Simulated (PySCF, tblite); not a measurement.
**C₅H₁₄BP: geometry, infrared bands and NMR shifts**

Aim: predict the infrared bands and NMR shifts of C₅H₁₄BP (`[BH3-][PH+]1CCCCC1`).

Programs: tblite 0.8.0 and PySCF 2.14.0, with density-fitted response routines of our own. Each step states its level of theory. These are calculated values for one molecule in the gas phase, unless marked as measured. Atoms are numbered from 0 throughout.

### 1 The molecule as given

21 atoms, charge 0, multiplicity 1; geometry from: force field or distance geometry start.

Bonds of the start (Å): B0–P1 1.91, P1–C2 1.81, C2–C3 1.55, C3–C4 1.54, C4–C5 1.54, C5–C6 1.54, C6–P1 1.81, B0–H7 1.18, B0–H8 1.19, B0–H9 1.19, P1–H10 1.40, C2–H11 1.11, C2–H12 1.10, C3–H13 1.10, C3–H14 1.11, C4–H15 1.12, C4–H16 1.11, C5–H17 1.11, C5–H18 1.12, C6–H19 1.12, C6–H20 1.11.

### 2 Relaxing the molecule with GFN2-xTB

Job settings and geometry (Å):

```
{"job": {"kind": "relax", "xc": "GFN2-xTB", "basis": "xTB"}, "charge": 0, "multiplicity": 1}
B      2.781000    -0.171700     0.504400
P      1.099600     0.135900    -0.348200
C      0.133600    -1.398300    -0.387700
C     -1.314100    -1.067100    -0.819000
C     -1.988700    -0.065700     0.142800
C     -1.334300     1.325900     0.073000
C      0.107000     1.317400     0.604800
H      3.398900    -0.966900    -0.114200
H      2.595000    -0.580600     1.610200
H      3.376400     0.852600     0.559500
H      1.291200     0.613600    -1.648200
H      0.122200    -1.867600     0.617300
H      0.577800    -2.098600    -1.105400
H     -1.319100    -0.683100    -1.853800
H     -1.904500    -2.009000    -0.801100
H     -1.971800    -0.447700     1.191000
H     -3.052000     0.042400    -0.160100
H     -1.340400     1.698600    -0.970500
H     -1.928700     2.034900     0.697100
H      0.111900     1.019100     1.685300
H      0.550200     2.332800     0.522200
```

Launch:

```bash
> OMP_NUM_THREADS=1 python probes_run.py task.json out
```

The driver reads the jobs from task.json and runs them one after another.

What it wrote:

```text
step      E/eV     max force
  0    -587.77781    2.736
  1    -587.94731    1.324
  2    -588.05527    0.888
  3    -588.09476    0.624
  4    -588.13406    0.407
  5    -588.14512    0.298
  6    -588.15501    0.254
  7    -588.16244    0.249
  8    -588.16879    0.197
  9    -588.17304    0.127
 10    -588.17679    0.175
 11    -588.17957    0.136
 12    -588.18145    0.075
 13    -588.18273    0.073
 14    -588.18362    0.071
 15    -588.18423    0.049
 16    -588.18464    0.045
 17    -588.18495    0.048
 18    -588.18523    0.044
 19    -588.18549    0.047
 20    -588.18577    0.056
 21    -588.18605    0.059
 22    -588.18628    0.041
 23    -588.18645    0.021
 24    -588.18658    0.022
 25    -588.18673    0.042
 26    -588.18693    0.057
 27    -588.18712    0.046
 28    -588.18726    0.026
 29    -588.18735    0.025
 30    -588.18745    0.039
 31    -588.18756    0.048
 32    -588.18768    0.035
 33    -588.18777    0.019
 34    -588.18785    0.022
 35    -588.18795    0.038
 36    -588.18809    0.044
 37    -588.18828    0.032
 38    -588.18850    0.032
 39    -588.18876    0.039
 40    -588.18903    0.061
 41    -588.18928    0.056
 42    -588.18948    0.035
 43    -588.18962    0.038
 44    -588.18974    0.035
 45    -588.18985    0.036
 46    -588.18996    0.025
 47    -588.19005    0.026
 48    -588.19013    0.023
 49    -588.19021    0.023
 50    -588.19030    0.020
 51    -588.19042    0.034
 52    -588.19057    0.046
 53    -588.19072    0.038
 54    -588.19082    0.023
 55    -588.19087    0.022
 56    -588.19090    0.018
 57    -588.19092    0.015
 58    -588.19094    0.009
```

Along the way: (not every step is listed)

```csv
step,energy from step 0 (eV),largest force (eV/Å)
0,0.0000,2.7360
1,-0.1695,1.3239
2,-0.2775,0.8879
3,-0.3169,0.6241
4,-0.3562,0.4072
5,-0.3673,0.2981
6,-0.3772,0.2541
7,-0.3846,0.2485
8,-0.3910,0.1968
12,-0.4036,0.0750
16,-0.4068,0.0455
20,-0.4080,0.0560
24,-0.4088,0.0223
28,-0.4094,0.0263
32,-0.4099,0.0350
36,-0.4103,0.0438
40,-0.4112,0.0614
44,-0.4119,0.0352
48,-0.4123,0.0230
52,-0.4128,0.0455
53,-0.4129,0.0379
54,-0.4130,0.0229
55,-0.4131,0.0220
56,-0.4131,0.0185
57,-0.4131,0.0153
58,-0.4131,0.0092
```

Close pairs (by a distance rule), those that changed most:

| bond | before (Å) | after (Å) | change (Å) |
| --- | --- | --- | --- |
| C6–H19 | 1.121 | 1.095 | -0.026 |
| C4–H15 | 1.116 | 1.092 | -0.023 |
| C5–H18 | 1.116 | 1.093 | -0.023 |
| P1–C2 | 1.813 | 1.836 | +0.023 |
| P1–C6 | 1.814 | 1.836 | +0.022 |
| C2–C3 | 1.546 | 1.526 | -0.021 |
| C4–H16 | 1.111 | 1.092 | -0.019 |
| C3–H14 | 1.112 | 1.093 | -0.019 |

The end geometry stands in the next job.

### 3 Infrared spectrum with GFN2-xTB

Job settings and geometry (Å):

```
{"job": {"kind": "ir", "xc": "GFN2-xTB", "basis": "xTB"}, "charge": 0, "multiplicity": 1}
B      2.927486    -0.162150     0.491964
P      1.180401     0.098876    -0.243887
C      0.094018    -1.378014    -0.340124
C     -1.318571    -1.055401    -0.817744
C     -2.016274    -0.045293     0.089799
C     -1.333714     1.319965     0.057670
C      0.076404     1.271242     0.638218
H      3.459835    -0.965108    -0.208110
H      2.699335    -0.568721     1.592596
H      3.448726     0.908567     0.481646
H      1.015004     0.579379    -1.548286
H      0.072871    -1.817233     0.662709
H      0.572323    -2.104164    -1.003306
H     -1.278339    -0.654587    -1.833926
H     -1.903953    -1.978109    -0.849619
H     -2.026368    -0.422801     1.114920
H     -3.053713     0.067272    -0.232867
H     -1.291141     1.674394    -0.975555
H     -1.930106     2.036726     0.628444
H      0.053221     0.952456     1.685598
H      0.543634     2.259648     0.609386
```

What it wrote:

```text
mode    cm-1     km/mol
  1      93.5      5.93
  2     120.1      5.78
  3     162.6      0.04
  4     198.2      0.34
  5     205.1      0.10
  6     296.3      1.11
  7     346.6      0.31
  8     375.1      1.77
  9     488.2      1.06
 10     545.3      1.53
 11     678.1     12.65
 12     697.8     58.26
 13     712.8     12.00
 14     721.3     15.01
 15     773.7      5.69
 16     811.5     24.77
 17     850.3     12.64
 18     872.3      1.25
 19     886.8     70.12
 20     935.4     23.74
 21     937.5     16.82
 22     979.7      9.37
 23    1033.1     61.44
 24    1056.7      2.23
 25    1075.2     18.03
 26    1087.5    134.84
 27    1135.7      5.46
 28    1152.3      0.79
 29    1181.1      4.39
 30    1203.8     36.90
 31    1207.0     34.75
 32    1220.9      6.29
 33    1235.5      0.01
 34    1273.9      0.35
 35    1281.8      1.31
 36    1337.5      0.00
 37    1348.9      3.84
 38    1354.8      0.34
 39    1432.4      3.36
 40    1435.3      2.43
 41    1480.8      1.20
 42    1485.2      3.07
 43    1495.0      1.01
 44    2238.1    284.12
 45    2401.9    163.96
 46    2441.5    190.13
 47    2447.5    150.67
 48    2931.2      5.11
 49    2935.7     16.95
 50    2951.8     14.28
 51    2952.5     12.15
 52    2956.4     34.94
 53    2957.7     33.64
 54    2966.5      0.31
 55    2972.3     47.30
 56    2978.8    109.00
 57    2986.1     64.93
```

The strongest bands and the atoms that carry them (share of the mass-weighted mode):

```
cm⁻¹  km/mol                                   atoms
 887    70.1                                H10 50 %
1088   134.8      H8 27 %, H9 25 %, H7 25 %, B0 15 %
2238   284.1                                H10 97 %
2402   164.0                                 H8 91 %
2442   190.1                        H7 47 %, H9 44 %
2448   150.7                        H9 49 %, H7 46 %
2979   109.0  H15 32 %, H13 22 %, H17 19 %, H16 11 %
2986    64.9                      H16 56 %, H15 33 %
```

### 4 Nuclear shieldings: PBE0/pcSseg-1

Same as in step 3 but for these lines:

```diff
@@ -1,2 +1,2 @@
-{"job": {"kind": "ir", "xc": "GFN2-xTB", "basis": "xTB"}, "charge": 0, "multiplicity": 1}
+{"job": {"kind": "nmr", "xc": "PBE0", "basis": "pcSseg-1"}, "charge": 0, "multiplicity": 1}
 B      2.927486    -0.162150     0.491964
```

With the program's defaults for keys left out, this is: GIAO PBE0/pcSseg-1 NMR shielding, non-relativistic, gas phase.

What it wrote:

```text
coarse grid: 16824 points
cycle   1  E = -564.5926169412  dE =  6.703e-01  |g| = 4.845e-01  |ddm| = 3.907e+00
cycle   2  E = -564.5984304932  dE = -5.814e-03  |g| = 4.777e-01  |ddm| = 1.128e+00
cycle   3  E = -564.6665731011  dE = -6.814e-02  |g| = 4.552e-02  |ddm| = 5.437e-01
cycle   4  E = -564.6669891989  dE = -4.161e-04  |g| = 2.183e-02  |ddm| = 7.845e-02
cycle   5  E = -564.6671240572  dE = -1.349e-04  |g| = 4.781e-03  |ddm| = 2.815e-02
cycle   6  E = -564.6671301365  dE = -6.079e-06  |g| = 1.016e-03  |ddm| = 6.594e-03
final grid: 154384 points
cycle   7  E = -564.7118206374  dE = -7.220e-05  |g| = 9.009e-03  |ddm| = 4.844e-02
cycle   8  E = -564.7118148912  dE =  5.746e-06  |g| = 1.030e-02  |ddm| = 1.687e-02
cycle   9  E = -564.7118422224  dE = -2.733e-05  |g| = 9.645e-04  |ddm| = 9.213e-03
cycle  10  E = -564.7118424653  dE = -2.428e-07  |g| = 2.181e-04  |ddm| = 1.347e-03
cycle  11  E = -564.7118424791  dE = -1.383e-08  |g| = 5.881e-05  |ddm| = 3.279e-04
cycle  12  E = -564.7118424801  dE = -9.560e-10  |g| = 1.330e-05  |ddm| = 8.956e-05
converged SCF energy = -564.7118424801

GIAO shielding tensors (ppm)
atom      isotropic    diamagn.    paramagn.     s11        s22        s33       span
  0 B      150.287     188.492     -38.205    145.702    146.609    158.550     12.848
  1 P      344.544     967.155    -622.610    294.842    340.461    398.330    103.488
  2 C      161.255     254.877     -93.622    151.719    160.453    171.594     19.876
  3 C      156.471     248.035     -91.564    151.385    157.204    160.824      9.439
  4 C      156.388     248.182     -91.794    151.328    155.723    162.114     10.786
  5 C      156.439     248.058     -91.619    151.338    157.167    160.813      9.475
  6 C      161.220     254.887     -93.667    151.620    160.477    171.563     19.943
  7 H       30.972      28.483       2.489     27.301     29.303     36.311      9.011
  8 H       31.063      28.864       2.200     27.452     30.020     35.718      8.267
  9 H       30.971      28.482       2.490     27.300     29.301     36.313      9.014
 10 H       27.321      31.348      -4.027     24.389     25.606     31.968      7.579
 11 H       30.240      32.583      -2.343     26.290     29.080     35.350      9.060
 12 H       29.825      31.399      -1.574     24.377     28.431     36.666     12.289
 13 H       30.329      31.352      -1.022     26.979     28.333     35.676      8.698
 14 H       29.517      29.696      -0.180     24.010     27.619     36.921     12.911
 15 H       30.561      31.311      -0.750     27.449     28.306     35.929      8.480
 16 H       29.890      29.435       0.455     24.754     27.803     37.113     12.360
 17 H       30.330      31.358      -1.028     26.988     28.334     35.669      8.682
 18 H       29.514      29.700      -0.186     24.007     27.617     36.919     12.912
 19 H       30.241      32.584      -2.344     26.301     29.073     35.348      9.047
 20 H       29.821      31.396      -1.575     24.377     28.424     36.663     12.286
```

It took 46 s on 1 thread of Intel Xeon Platinum 8375C at 2.90GHz, shared host; peak memory 0.87 GiB.

Shifts follow as δ = σ(reference) − σ, with reference shieldings (ppm) from runs at the same level and on the same kind of geometry: 1H TMS 31.72, 13C TMS 186.9, 31P H3PO4 318.4, 11B BF3·OEt2 100.1. The references are single molecules in the gas phase, so shifts against H2O, NH3, PH3, H3PO4 or CFCl3 are not on the usual liquid scales and can be off by tens of ppm. Atoms listed in one row are averaged.

```csv
atoms,environment,σ (ppm),δ (ppm),δ scaled to CDCl3
C4,sp3 CH2 in a ring,156.4,30.5,27.9
"C3, C5",sp3 CH2 in a ring,156.5,30.5,27.8
"C2, C6",sp3 CH2 bonded to P,161.2,25.7,23.2
H10,"hydrogen on a phosphorus bonded to 2 C, B, in a 6-membered ring",27.32,4.40,–
"H14, H18",hydrogen on an sp3 CH2 in a ring,29.52,2.20,2.18
"H12, H20",hydrogen on an sp3 CH2 bonded to P,29.82,1.89,1.89
H16,hydrogen on an sp3 CH2 in a ring,29.89,1.83,1.83
"H11, H19",hydrogen on an sp3 CH2 bonded to P,30.24,1.48,1.50
"H13, H17",hydrogen on an sp3 CH2 in a ring,30.33,1.39,1.41
H15,hydrogen on an sp3 CH2 in a ring,30.56,1.16,1.19
"H7, H8, H9",hydrogen on a boron bonded to P,31.00,0.71,–
B0,"boron bonded to P, 3 H",150.3,-50.2,–
P1,"phosphorus bonded to 2 C, B, H, in a 6-membered ring",344.5,-26.2,–
```

The scaled column applies a straight-line fit of computed shieldings to shifts measured in CDCl3 (root-mean-square error 0.16 ppm for H, 1.9 ppm for C).

Charges from the same density, by scheme (e):

```csv
atoms,Mulliken,IAO,Hirshfeld,ESP fit
B0,-0.18,-0.68,-0.16,-0.37
P1,0.31,0.91,0.35,0.45
"C2, C6",-0.43,-0.46,-0.10,-0.24
"C3, C5",-0.22,-0.25,-0.07,0.01
C4,-0.22,-0.26,-0.07,-0.08
```

Mayer bond orders: B0–P1 0.85, P1–C2 0.95, C2–C3 1.02, C3–C4 1.03, C4–C5 1.03, C5–C6 1.02, C6–P1 0.95.

Ring of atoms P1, C2, C3, C4, C5, C6: NICS(0) -2.0, NICS(1) -2.1, NICS(1)zz 4.0 ppm (means of both faces).

### 5 Summary of results

| quantity | value |
| --- | --- |
| strongest single infrared mode (GFN2-xTB) | 2238 cm⁻¹, 284 km/mol |
| zero-point energy (GFN2-xTB) | 112.0 kcal/mol |
| 13C shifts against TMS (PBE0/pcSseg-1, means over atoms taken as alike) | 30.5, 30.5, 25.7 ppm |
| 1H shifts against TMS (PBE0/pcSseg-1, means over atoms taken as alike) | 4.40, 2.20, 1.89, 1.83, 1.48, 1.39, 1.16, 0.71 ppm |
| 11B shifts against BF3·OEt2 (PBE0/pcSseg-1) | -50.2 ppm |
| 31P shifts against H3PO4 (PBE0/pcSseg-1) | -26.2 ppm |

Relaxing lowered the energy by 0.413 eV in 58 steps; the close pair that moved most is C6–H19, from 1.121 to 1.095 Å. No mode is imaginary among the 57: a minimum at this level. The strongest single mode, at 2238 cm⁻¹, moves mainly H10. GFN2-xTB is a fitted tight-binding method: band positions and strengths are rough. Its intensities can rank the bands wrongly. At PBE0/pcSseg-1: Shielding is most anisotropic at P1 (span 103 ppm, paramagnetic term -623 ppm).
